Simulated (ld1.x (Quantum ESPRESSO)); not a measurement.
# Pseudopotential generation for copper: PAW, PBE

Do these settings give a usable potential? It is generated, then checked for transferability, scattering, ghosts and hardness.

Method: ld1.x (Quantum ESPRESSO) 7.5, PBE, scalar-relativistic.

### Step 1. Starting point

Typed settings, in words:

```json
{
 "element": "copper (Cu, Z = 29)",
 "type": "PAW",
 "frozen core": "[Ne]",
 "valence charge": "19",
 "reference configuration": "3s2 3p6 3d10 4s1 4p0",
 "partial waves": "3s (bound): rcut 0.95, rcutus 1.20 bohr; 4s (bound): rcut 0.95, rcutus 1.20 bohr; 3p (bound): rcut 1.55, rcutus 1.65 bohr; 4p (bound, empty): rcut 1.55, rcutus 1.65 bohr; 3d (bound): rcut 0.85, rcutus 1.00 bohr; 3d channel at 1.9 Ry: rcut 0.85, rcutus 1.00 bohr",
 "local potential": "all-electron potential smoothed inside 1.00 bohr (lloc = -1)",
 "core correction": "Bessel-smoothed model core, default radius (core density twice the valence density)",
 "augmentation charge": "BESSEL, radius 0.95 bohr"
}
```

An earlier all-electron run gives the scale for the radii.

All-electron outer shells of the reference configuration (PBE, scalar-relativistic, ld1.x):

| shell | level (eV) | outermost node (bohr) | outermost maximum (bohr) |
| --- | --- | --- | --- |
| 2s | -1062.47 | 0.07 | 0.20 |
| 2p | -916.98 | – | 0.16 |
| 3s | -114.70 | 0.29 | 0.61 |
| 3p | -72.14 | 0.26 | 0.62 |
| 3d | -5.04 | – | 0.60 |
| 4s | -4.61 | 0.89 | 2.27 |
| 4p | -0.70 | 0.97 | 3.65 |

### Step 2. Generation

Contents of Cu.in:

```
 &input
   title='Cu', zed=29., rel=1, dft='PBE', iswitch=3,
   config='[Ar] 3d10 4s1 4p0',
   nld=3, rlderiv=1.80, eminld=-10.0, emaxld=5.0, deld=0.04
 /
 &inputp
   pseudotype=3, lpaw=.true., tm=.true., lloc=-1, rcloc=1.00,
   nlcc=.true., new_core_ps=.true.,
   which_augfun='BESSEL', rmatch_augfun=0.95,
   file_pseudopw='Cu.UPF', file_wfcaegen='ae.wfc', file_wfcncgen='nc.wfc', file_beta='beta', file_chi='chi', file_wfcusgen='us.wfc'
 /
6
3S  1  0   2.00   0.00  0.95  1.20  0.0
4S  2  0   1.00   0.00  0.95  1.20  0.0
3P  2  1   6.00   0.00  1.55  1.65  0.0
4P  3  1   0.00   0.00  1.55  1.65  0.0
3D  3  2  10.00   0.00  0.85  1.00  0.0
3D  3  2   0.00   1.90  0.85  1.00  0.0
 &test
   configts(1)='3s2 3p6 3d10 4s1 4p0'
 /
```

Started as:

```
ld1.x < Cu.in > Cu.out
```

What the program wrote to Cu.out (without the banner and most projector matrices):

```text
     Program LD1 v.7.5
     --------------------------- All-electron run ----------------------------

     Cu
     scalar relativistic calculation

     atomic number is 29.00
     dft =PBE   lsd =0 sic =0 latt =0  beta=0.20 tr2=1.0E-14
     Exchange-correlation= PBE
                           (   1   4   3   4   0   0   0)
     mesh =1199 r(mesh) = 100.25372 a.u. xmin = -7.00 dx = 0.01250
     1 Ry =  13.60569312 eV, c = 137.03599908

     n l     nl                  e(Ry)          e(Ha)          e(eV)
     1 0     1S 1( 2.00)      -650.5489      -325.2745     -8851.1694
     2 0     2S 1( 2.00)       -78.0904       -39.0452     -1062.4738
     2 1     2P 1( 6.00)       -67.3965       -33.6983      -916.9763
     3 0     3S 1( 2.00)        -8.4305        -4.2153      -114.7030
     3 1     3P 1( 6.00)        -5.3024        -2.6512       -72.1430
     3 2     3D 1(10.00)        -0.3703        -0.1851        -5.0378
     4 0     4S 1( 1.00)        -0.3388        -0.1694        -4.6093
     4 1     4P 1( 0.00)        -0.0512        -0.0256        -0.6967

     final scf error:  5.3E-15 reached in  32 iterations

     Etot =   -3309.701531 Ry,   -1654.850765 Ha,  -45030.783357 eV

     Ekin =    3358.932341 Ry,    1679.466170 Ha,   45700.602648 eV
     Encl =   -7969.314771 Ry,   -3984.657386 Ha, -108428.051175 eV
     Eh   =    1435.751702 Ry,     717.875851 Ha,   19534.397054 eV
     Exc  =    -135.070802 Ry,     -67.535401 Ha,   -1837.731883 eV

     normalization and overlap integrals

     s(1S/1S) =  1.000000  <r> =   0.0521  <r2> =    0.0037  r(max) =   0.0341
     s(2S/2S) =  1.000000  <r> =   0.2352  <r2> =    0.0653  r(max) =   0.1960
     s(2P/2P) =  1.000000  <r> =   0.2064  <r2> =    0.0523  r(max) =   0.1585
     s(3S/3S) =  1.000000  <r> =   0.7119  <r2> =    0.5863  r(max) =   0.6112
     s(3P/3P) =  1.000000  <r> =   0.7494  <r2> =    0.6650  r(max) =   0.6189
     s(3D/3D) =  1.000000  <r> =   1.0474  <r2> =    1.5756  r(max) =   0.6036
     s(4S/4S) =  1.000000  <r> =   2.9362  <r2> =   10.2155  r(max) =   2.2710
     s(4P/4P) =  1.000000  <r> =   5.1791  <r2> =   33.4210  r(max) =   3.6517

     ------------------------ End of All-electron run ------------------------

     --------------------- Generating PAW atomic setup --------------------

      Generating local potential from pseudized AE potential:
      Matching radius rcloc =   1.0000

      Local pseudo, rcloc= 1.008 Estimated cut-off energy=    24.67 Ry

      Computing core charge for nlcc:

       r > 0.33 : true rho core
      Core charge pseudized with two Bessel functions
      Integrated core pseudo-charge :   7.53
      Wfc-us  3S rcutus= 1.200  Estimated cut-off energy=    37.65 Ry
      Wfc-us  4S rcutus= 1.200  Estimated cut-off energy=    76.85 Ry
      Wfc-us  3P rcutus= 1.661  Estimated cut-off energy=    31.83 Ry
      Wfc-us  4P rcutus= 1.661  Estimated cut-off energy=    24.33 Ry
      Wfc-us  3D rcutus= 1.008  Estimated cut-off energy=   112.42 Ry
      Wfc-us  3D rcutus= 1.008  Estimated cut-off energy=   127.75 Ry

     Required augmentation: BESSEL   radius:    0.950000
     Suggested rho cutoff for augmentation: 108.05 Ry

     Estimated PAW energy = -486.615041 Ryd

     The PAW screened D coefficients
     8.00234     4.10517     0.00000     0.00000     0.00000     0.00000
     4.10517     1.44012     0.00000     0.00000     0.00000     0.00000
     0.00000     0.00000    -4.28276    -0.26730     0.00000     0.00000
     0.00000     0.00000    -0.26730     0.02938     0.00000     0.00000
     0.00000     0.00000     0.00000     0.00000    -2.37726    -1.53556
     0.00000     0.00000     0.00000     0.00000    -1.53556    -0.95854

     The PAW descreened D coefficients (US)
     4.75955     0.47474     0.00000     0.00000     0.00000     0.00000
     0.47474    -0.32901     0.00000     0.00000     0.00000     0.00000
     0.00000     0.00000    14.70014     1.79803     0.00000     0.00000
     0.00000     0.00000     1.79803     0.14373     0.00000     0.00000
     0.00000     0.00000     0.00000     0.00000     2.43562     2.05557
     0.00000     0.00000     0.00000     0.00000     2.05557     1.72004

     ------------------- End of pseudopotential generation -------------------

     [... the all-electron block is printed once more ...]


     Computing logarithmic derivative in   1.80214
     Computing logarithmic derivative in   1.80214
     Computing the partial wave expansion
     R is outside the sphere for l=    0 j= 0.00
     R is outside the sphere for l=    0 j= 0.00
     R is outside the sphere for l=    1 j= 0.00
     R is outside the sphere for l=    1 j= 0.00
     R is outside the sphere for l=    2 j= 0.00
     R is outside the sphere for l=    2 j= 0.00

     ---------------------- Testing the pseudopotential ----------------------

     Cu
     scalar relativistic calculation

     atomic number is 29.00   valence charge is 19.00
     dft = SLA  PW   PBX  PBC   lsd =0 sic =0 latt =0  beta=0.20 tr2=1.0E-14
     mesh =1199 r(mesh) = 100.25372 xmin = -7.00 dx = 0.01250

     n l     nl             e AE (Ry)        e PS (Ry)    De AE-PS (Ry)
     1 0     3S   1( 2.00)       -8.43051       -8.43057        0.00005
     2 1     3P   1( 6.00)       -5.30241       -5.30245        0.00004
     3 2     3D   1(10.00)       -0.37027       -0.37032        0.00005
     2 0     4S   1( 1.00)       -0.33878       -0.33880        0.00003
     3 1     4P   1( 0.00)       -0.05121       -0.05125        0.00004

     eps = 3.9E-15  iter =  9

     Etot =   -3309.701531 Ry,   -1654.850765 Ha,  -45030.783357 eV
     Etotps =  -486.614962 Ry,    -243.307481 Ha,   -6620.733847 eV

     Ekin =     438.298807 Ry,     219.149404 Ha,    5963.359069 eV
     Encl =   -1143.121101 Ry,    -571.560550 Ha,  -15552.954898 eV
     Ehrt =     353.278127 Ry,     176.639064 Ha,    4806.593790 eV
     Ecxc =    -135.070797 Ry,     -67.535398 Ha,   -1837.731809 eV
     (Ecc =     -45.154054 Ry,     -22.577027 Ha,    -614.352204 eV)

     ---------------------- End of pseudopotential test ----------------------
```

It took 2.5 s on 1 thread of Neoverse-N1, shared host. This counts the later configuration tests of the new file too.

Partial waves on a coarse radial grid (AE all-electron, PS pseudo):

```
r (bohr)   3d AE   3d PS
   0.082  0.0660  0.0057
   0.165  0.2791  0.0441
   0.248  0.5256  0.1357
   0.330  0.7263  0.2790
   0.413  0.8648  0.4578
   0.495  0.9416  0.6358
   0.578  0.9706  0.7841
   0.660  0.9655  0.8765
   0.742  0.9389  0.9098
   0.825  0.8991  0.8951
   0.908  0.8526  0.8530
   0.990  0.8039  0.8039
   1.072  0.7550  0.7550
   1.155  0.7068  0.7068
   1.238  0.6607  0.6607
   1.320  0.6177  0.6177
   1.402  0.5774  0.5774
   1.485  0.5393  0.5393
   1.568  0.5040  0.5040
   1.650  0.4715  0.4715
   1.733  0.4411  0.4411
   1.815  0.4132  0.4132
   1.898  0.3870  0.3870
   1.980  0.3630  0.3630
   2.062  0.3408  0.3408
   2.145  0.3198  0.3198
```

### Step 3. Transferability test

Contents of Cu.test.in:

```
 &input
   title='Cu', zed=29., rel=1, dft='PBE', iswitch=2,
   config='[Ar] 3d10 4s1 4p0'
 /
 &test
   file_pseudo='Cu.UPF', nconf=8,
   configts(1)='3s2 3p6 3d10 4s1 4p0',
   configts(2)='3s2 3p6 3d10 4s0 4p0',
   configts(3)='3s2 3p6 3d9 4s0 4p0',
   configts(4)='3s2 3p6 3d8 4s0 4p0',
   configts(5)='3s2 3p6 3d9 4s1 4p0',
   configts(6)='3s2 3p6 3d9 4s1 4p1',
   configts(7)='3s2 3p6 3d10 4s0.5 4p0',
   configts(8)='3s1 3p6 3d10 4s1 4p0'
 /
```

Started as:

```
ld1.x < Cu.test.in > Cu.test.out
```

Cu.test.out, the pseudopotential blocks:

```text
     ---------------------- Testing the pseudopotential ----------------------

     Cu
     scalar relativistic calculation

     atomic number is 29.00   valence charge is 19.00
     dft =SLA  PW   PBX  PBC   lsd =0 sic =0 latt =0  beta=0.20 tr2=1.0E-14
     mesh =1199 r(mesh) = 100.25372 xmin = -7.00 dx = 0.01250

     n l     nl             e AE (Ry)        e PS (Ry)    De AE-PS (Ry)
     1 0     3S   1( 2.00)       -8.43051       -8.43057        0.00005
     2 1     3P   1( 6.00)       -5.30241       -5.30245        0.00004
     3 2     3D   1(10.00)       -0.37027       -0.37032        0.00005
     2 0     4S   1( 1.00)       -0.33878       -0.33880        0.00003
     3 1     4P   1( 0.00)       -0.05121       -0.05125        0.00004

     eps = 3.9E-15  iter =  9

     Etot =   -3309.701531 Ry,   -1654.850765 Ha,  -45030.783357 eV
     Etotps =  -486.614962 Ry,    -243.307481 Ha,   -6620.733847 eV

     Ekin =     438.298807 Ry,     219.149404 Ha,    5963.359069 eV
     Encl =   -1143.121101 Ry,    -571.560550 Ha,  -15552.954898 eV
     Ehrt =     353.278127 Ry,     176.639064 Ha,    4806.593790 eV
     Ecxc =    -135.070797 Ry,     -67.535398 Ha,   -1837.731809 eV
     (Ecc =     -45.154054 Ry,     -22.577027 Ha,    -614.352204 eV)

     ---------------------- End of pseudopotential test ----------------------

     ---------------------- Testing the pseudopotential ----------------------

     Cu
     [...]
     n l     nl             e AE (Ry)        e PS (Ry)    De AE-PS (Ry)
     1 0     3S   1( 2.00)       -9.06400       -9.06385       -0.00014
     2 1     3P   1( 6.00)       -5.93825       -5.93813       -0.00012
     3 2     3D   1(10.00)       -1.00387       -1.00381       -0.00006
     2 0     4S   1( 0.00)       -0.87409       -0.87404       -0.00004
     3 1     4P   1( 0.00)       -0.48142       -0.48142        0.00000

     eps = 5.3E-15  iter = 10

     Etot =   -3309.102669 Ry,   -1654.551334 Ha,  -45022.635421 eV
     Etotps =  -486.016052 Ry,    -243.008026 Ha,   -6612.585262 eV
     dEtot_ae =       0.598862 Ry
     dEtot_ps =       0.598910 Ry,   Delta E=      -0.000048 Ry

     [...]
     ---------------------- End of pseudopotential test ----------------------

     ---------------------- Testing the pseudopotential ----------------------

     Cu
     [...]
     n l     nl             e AE (Ry)        e PS (Ry)    De AE-PS (Ry)
     1 0     3S   1( 2.00)      -10.31083      -10.31082       -0.00001
     2 1     3P   1( 6.00)       -7.17487       -7.17515        0.00028
     3 2     3D   1( 9.00)       -2.17762       -2.17767        0.00005
     2 0     4S   1( 0.00)       -1.64243       -1.64224       -0.00019
     3 1     4P   1( 0.00)       -1.12816       -1.12844        0.00028

     eps = 7.5E-15  iter = 11

     Etot =   -3307.534761 Ry,   -1653.767381 Ha,  -45001.302955 eV
     Etotps =  -484.448117 Ry,    -242.224059 Ha,   -6591.252420 eV
     dEtot_ae =       2.166770 Ry
     dEtot_ps =       2.166845 Ry,   Delta E=      -0.000075 Ry

     [...]
     ---------------------- End of pseudopotential test ----------------------

     ---------------------- Testing the pseudopotential ----------------------

     Cu
     [...]
     n l     nl             e AE (Ry)        e PS (Ry)    De AE-PS (Ry)
     1 0     3S   1( 2.00)      -11.81043      -11.81210        0.00167
     2 1     3P   1( 6.00)       -8.65850       -8.66070        0.00220
     3 2     3D   1( 8.00)       -3.59499       -3.59650        0.00151
     2 0     4S   1( 0.00)       -2.53770       -2.53774        0.00004
     3 1     4P   1( 0.00)       -1.91536       -1.91790        0.00253

     eps = 1.6E-15  iter = 10

     Etot =   -3304.666857 Ry,   -1652.333428 Ha,  -44962.283127 eV
     Etotps =  -481.579425 Ry,    -240.789713 Ha,   -6552.221875 eV
     dEtot_ae =       5.034674 Ry
     dEtot_ps =       5.035537 Ry,   Delta E=      -0.000863 Ry

     [...]
     ---------------------- End of pseudopotential test ----------------------

     ---------------------- Testing the pseudopotential ----------------------

     Cu
     [...]
     n l     nl             e AE (Ry)        e PS (Ry)    De AE-PS (Ry)
     1 0     3S   1( 2.00)       -9.50984       -9.50998        0.00013
     2 1     3P   1( 6.00)       -6.37323       -6.37351        0.00029
     3 2     3D   1( 9.00)       -1.38593       -1.38603        0.00010
     2 0     4S   1( 1.00)       -0.99920       -0.99915       -0.00005
     3 1     4P   1( 0.00)       -0.56486       -0.56495        0.00009

     eps = 1.5E-15  iter = 13

     Etot =   -3308.850568 Ry,   -1654.425284 Ha,  -45019.205425 eV
     Etotps =  -485.763918 Ry,    -242.881959 Ha,   -6609.154798 eV
     dEtot_ae =       0.850962 Ry
     dEtot_ps =       0.851044 Ry,   Delta E=      -0.000082 Ry

     [...]
     ---------------------- End of pseudopotential test ----------------------

     ---------------------- Testing the pseudopotential ----------------------

     Cu
     [...]
     n l     nl             e AE (Ry)        e PS (Ry)    De AE-PS (Ry)
     1 0     3S   1( 2.00)       -8.97493       -8.97492       -0.00002
     2 1     3P   1( 6.00)       -5.83772       -5.83781        0.00009
     3 2     3D   1( 9.00)       -0.85163       -0.85159       -0.00004
     2 0     4S   1( 1.00)       -0.52491       -0.52481       -0.00010
     3 1     4P   1( 1.00)       -0.15499       -0.15498       -0.00001

     eps = 5.0E-15  iter = 10

     Etot =   -3309.200967 Ry,   -1654.600483 Ha,  -45023.972836 eV
     Etotps =  -486.114379 Ry,    -243.057189 Ha,   -6613.923061 eV
     dEtot_ae =       0.500564 Ry
     dEtot_ps =       0.500584 Ry,   Delta E=      -0.000020 Ry

     [...]
     ---------------------- End of pseudopotential test ----------------------

     ---------------------- Testing the pseudopotential ----------------------

     Cu
     [...]
     n l     nl             e AE (Ry)        e PS (Ry)    De AE-PS (Ry)
     1 0     3S   1( 2.00)       -8.73050       -8.73045       -0.00005
     2 1     3P   1( 6.00)       -5.60357       -5.60352       -0.00005
     3 2     3D   1(10.00)       -0.67108       -0.67107       -0.00001
     2 0     4S   1( 0.50)       -0.59517       -0.59516       -0.00001
     3 1     4P   1( 0.00)       -0.25132       -0.25132        0.00001

     eps = 3.4E-16  iter = 10

     Etot =   -3309.469123 Ry,   -1654.734561 Ha,  -45027.621283 eV
     Etotps =  -486.382528 Ry,    -243.191264 Ha,   -6617.571422 eV
     dEtot_ae =       0.232408 Ry
     dEtot_ps =       0.232434 Ry,   Delta E=      -0.000026 Ry

     [...]
     ---------------------- End of pseudopotential test ----------------------

     ---------------------- Testing the pseudopotential ----------------------

     Cu
     [...]
     n l     nl             e AE (Ry)        e PS (Ry)    De AE-PS (Ry)
     1 0     3S   1( 1.00)       -9.60294       -9.60371        0.00076
     2 1     3P   1( 6.00)       -6.46440       -6.46579        0.00140
     3 2     3D   1(10.00)       -1.45712       -1.45733        0.00020
     2 0     4S   1( 1.00)       -1.00538       -1.00524       -0.00014
     3 1     4P   1( 0.00)       -0.56686       -0.56696        0.00010

     eps = 1.4E-15  iter = 13

     Etot =   -3300.717584 Ry,   -1650.358792 Ha,  -44908.550533 eV
     Etotps =  -477.628614 Ry,    -238.814307 Ha,   -6498.468343 eV
     dEtot_ae =       8.983947 Ry
     dEtot_ps =       8.986349 Ry,   Delta E=      -0.002402 Ry

     [...]
     ---------------------- End of pseudopotential test ----------------------
```

The tests as a table, with energies relative to 3s2 3p6 3d10 4s1 4p0.

```tsv
valence configuration	charge	ΔE all-electron (eV)	error AE − PS (meV)
3s2 3p6 3d10 4s0 4p0	+1	8.148	-0.7
3s2 3p6 3d9 4s0 4p0	+2	29.480	-1.0
3s2 3p6 3d8 4s0 4p0	+3	68.500	-12
3s2 3p6 3d9 4s1 4p0	+1	11.578	-1.1
3s2 3p6 3d9 4s1 4p1	0	6.811	-0.3
3s2 3p6 3d10 4s0.5 4p0	+0.5	3.162	-0.4
3s1 3p6 3d10 4s1 4p0	+1	122.233	-33
```

### Step 4. Does it scatter like the atom?

Taken from the files of the generation run. The phase is arctan(r·u′/u) with u = r·R, unwrapped, with energies in Ry. A pole is an energy at which the radial function vanishes at the test radius. The pseudo phase is shifted by a multiple of π to meet the all-electron one at the reference energy. Levels narrower than the energy grid can be missing from the poles. The last column is the largest difference on the grid between −1 and +1 Ry.

| channel | radius (bohr) | reference (Ry) | poles AE | poles PS | window around the reference with phases within 0.05 rad (Ry) | largest difference near zero (rad) |
| --- | --- | --- | --- | --- | --- | --- |
| s | 1.80 | -0.34 | -8.36 | -8.36 | the whole range | 0.000 |
| p | 1.80 | -0.05 | -5.17 | -5.17 | the whole range | 0.002 |
| d | 1.80 | -0.37 | 0.11 | 0.11 | the whole range | 0.001 |

Phases (rad) along the scan:

| E (Ry) | p AE | p PS | s AE | s PS |
| --- | --- | --- | --- | --- |
| -10.00 | 1.384 | 1.383 | 1.367 | 1.367 |
| -9.52 | 1.378 | 1.378 | 1.353 | 1.353 |
| -9.04 | 1.372 | 1.371 | 1.324 | 1.324 |
| -8.56 | 1.364 | 1.363 | 0.974 | 0.973 |
| -8.08 | 1.355 | 1.355 | -1.714 | -1.714 |
| -7.60 | 1.345 | 1.344 | -1.757 | -1.757 |
| -7.12 | 1.330 | 1.329 | -1.776 | -1.776 |
| -6.64 | 1.309 | 1.308 | -1.790 | -1.790 |
| -6.16 | 1.270 | 1.269 | -1.804 | -1.804 |
| -5.68 | 1.117 | 1.115 | -1.817 | -1.817 |
| -5.20 | -1.536 | -1.536 | -1.832 | -1.832 |
| -4.72 | -1.734 | -1.734 | -1.849 | -1.849 |
| -4.24 | -1.781 | -1.782 | -1.869 | -1.869 |
| -3.76 | -1.811 | -1.812 | -1.892 | -1.892 |
| -3.28 | -1.836 | -1.837 | -1.920 | -1.920 |
| -2.80 | -1.861 | -1.862 | -1.955 | -1.955 |
| -2.32 | -1.889 | -1.890 | -2.000 | -2.000 |
| -1.84 | -1.922 | -1.922 | -2.060 | -2.060 |
| -1.36 | -1.962 | -1.962 | -2.144 | -2.144 |
| -0.88 | -2.012 | -2.013 | -2.269 | -2.269 |
| -0.40 | -2.081 | -2.081 | -2.467 | -2.467 |
| 0.08 | -2.178 | -2.178 | -2.791 | -2.791 |
| 0.56 | -2.323 | -2.324 | -3.263 | -3.263 |
| 1.04 | -2.555 | -2.559 | -3.737 | -3.736 |
| 1.52 | -2.925 | -2.938 | -4.064 | -4.064 |
| 2.00 | -3.410 | -3.436 | -4.265 | -4.265 |
| 2.48 | -3.837 | -3.869 | -4.393 | -4.392 |
| 2.96 | -4.119 | -4.149 | -4.479 | -4.478 |
| 3.44 | -4.293 | -4.322 | -4.540 | -4.540 |
| 3.92 | -4.406 | -4.434 | -4.587 | -4.587 |
| 4.40 | -4.484 | -4.512 | -4.625 | -4.624 |
| 4.88 | -4.542 | -4.571 | -4.655 | -4.654 |

### Step 5. Plane-wave convergence, by spherical Bessel functions

A separate test, outside the generator: the pseudo-atom's Hamiltonian at the reference potential is diagonalised in spherical Bessel functions j_l(qr) that vanish at 20 bohr, with q² up to the cutoff.

All-electron valence levels (Ry): 3s -8.4305, 4s -0.3388, 3p -5.3024, 4p -0.0512, 3d -0.3703. The lowest levels of each channel (Ry) by cutoff; the last column sums, over occupied levels, occupation times the distance from the level at 400 Ry. A positive value at high cutoff is not a bound level.

| cutoff (Ry) | s #1 | s #2 | p #1 | p #2 | d #1 | f #1 | Σ f·Δε (mRy) |
| --- | --- | --- | --- | --- | --- | --- | --- |
| 8 | -7.0846 | -0.2134 | -0.8446 | -0.0024 | 0.0628 | 0.1120 | 33895.8 |
| 15 | -8.0679 | -0.2713 | -4.8524 | -0.0496 | 0.0627 | 0.1120 | 7823.7 |
| 25 | -8.3781 | -0.3040 | -5.2961 | -0.0511 | 0.0626 | 0.1120 | 4506.9 |
| 40 | -8.4291 | -0.3262 | -5.3018 | -0.0512 | 0.0621 | 0.1120 | 4343.4 |
| 55 | -8.4299 | -0.3364 | -5.3023 | -0.0512 | 0.0268 | 0.1120 | 3975.1 |
| 70 | -8.4303 | -0.3386 | -5.3024 | -0.0512 | -0.2605 | 0.1120 | 1099.7 |
| 100 | -8.4305 | -0.3387 | -5.3024 | -0.0512 | -0.3678 | 0.1120 | 25.8 |
| 140 | -8.4306 | -0.3388 | -5.3024 | -0.0512 | -0.3694 | 0.1120 | 9.1 |
| 200 | -8.4306 | -0.3388 | -5.3024 | -0.0512 | -0.3702 | 0.1120 | 1.1 |
| 230 | -8.4306 | -0.3388 | -5.3024 | -0.0512 | -0.3702 | 0.1120 | 0.9 |
| 300 | -8.4306 | -0.3388 | -5.3024 | -0.0512 | -0.3703 | 0.1120 | 0.2 |
| 400 | -8.4306 | -0.3388 | -5.3024 | -0.0512 | -0.3703 | 0.1120 | 0.0 |

The sum stays within 10 mRy from 140 Ry and within 1 mRy from 230 Ry. The sum leaves out empty levels, which can need more. Ghost test: no level below the all-electron spectrum of its channel (s, p, d, f tested).

### Step 6. Summary of results

```
                                                quantity                              value
               cutoffs for 10 and 1 mRy, occupied levels                  140 Ry and 230 Ry
                                            bound ghosts                         none found
                            largest test error (AE − PS)  -33 meV, for 3s1 3p6 3d10 4s1 4p0
largest phase difference near zero energy, channels read                          0.002 rad
         lowest eigenvalue of the overlap (Bessel basis)                          0.047 (s)
```

In words: The worst unpolarised test, 3s1 3p6 3d10 4s1 4p0, is off by 33 meV on 122.2 eV; by total energies transferability rates as fair. That test lies far up in energy; among those under 40 eV, nearer to bonding, the largest error is 1.1 meV. The potential is very hard: the looser tolerance needs 140 Ry. The slowest occupied level is 3d: taken alone it needs 140 Ry to come within 1 mRy, against 70 Ry for 4s. It is free of bound ghosts as far as tested. Near zero energy the phases of the channels with partial waves agree within 0.002 rad. All of this concerns the isolated atom, not yet a solid.
